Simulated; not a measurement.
# CH₄S₃, SMILES CSSS: an atomisation energy

With the Python package of the program (0.2.0).

At the Python prompt:
```pycon
>>> from collections import Counter
>>> import dft
>>> def single_point(molecule, charge=0, unpaired=0):
...     calc = molecule.calculation().basis(gaussian='cc-pVDZ').functional('b3lyp').scf(lower_state_search='light')
...     if charge:
...         calc = calc.charge(charge)
...     if unpaired:
...         calc = calc.spin('collinear', total=unpaired)
...     return calc.run().report['free_energy_ev']
...
>>> geometry_ang = [
...     ('C', (-0.3197, 1.2921, -0.4092)),
...     ('S', (0.8252, 0.584, 0.7087)),
...     ('S', (1.2244, -1.1754, -0.2621)),
...     ('S', (-0.1456, -2.4565, 0.3431)),
...     ('H', (0.0799, 1.485, -1.4248)),
...     ('H', (-0.6691, 2.3265, -0.0258)),
...     ('H', (-1.235, 0.7158, -0.5057)),
...     ('H', (0.3319, -2.8285, 1.5199)),
... ]
>>> mol = dft.Crystal.molecule()
>>> for symbol, xyz in geometry_ang:
...     mol = mol.atom(symbol, xyz)
...
>>> unpaired = {'C': 2, 'S': 2, 'H': 1}
>>> counts = Counter(site.symbol for site in mol.cartesian_sites)
>>> atom_energy = {s: single_point(dft.Crystal.molecule().atom(s, (0, 0, 0)), 0, unpaired[s]) for s in counts}
>>> whole = single_point(mol, 0, 0)
>>> for s, e in atom_energy.items():
...     print(f'{s:2s} x{counts[s]}  {e:14.5f} eV')
...
C  x1     -1030.00471 eV
S  x3    -10833.53535 eV
H  x4       -13.63992 eV
>>> print(f'CH4S3: {whole:.5f} eV')
CH4S3: -33609.74702 eV
>>> split = sum(counts[s] * e for s, e in atom_energy.items()) - whole
>>> print(f'atomisation energy (no zero-point term): {split:.3f} eV, {split / sum(counts.values()):.3f} eV an atom')
atomisation energy (no zero-point term): 24.577 eV, 3.072 eV an atom
```

24.577 eV from the electronic energies, without the zero-point term.

Reading the output:
- The settings weren't tested for convergence.
- The geometry is a force-field or estimated start, not a minimum of this method, and the basis set is short of its limit. All parts are taken at fixed geometry, without zero-point energy.
- b3lyp holds the VWN-RPA fit, as in Gaussian; the form of ORCA and Turbomole is b3lyp5.
- For Al to Cl the sets with a tight d function, cc-pV(X+d)Z, are usual.
- Timing: 4.5 s on 1 thread of Arm Neoverse V1, with other jobs on the host, peak memory 0.24 GiB.
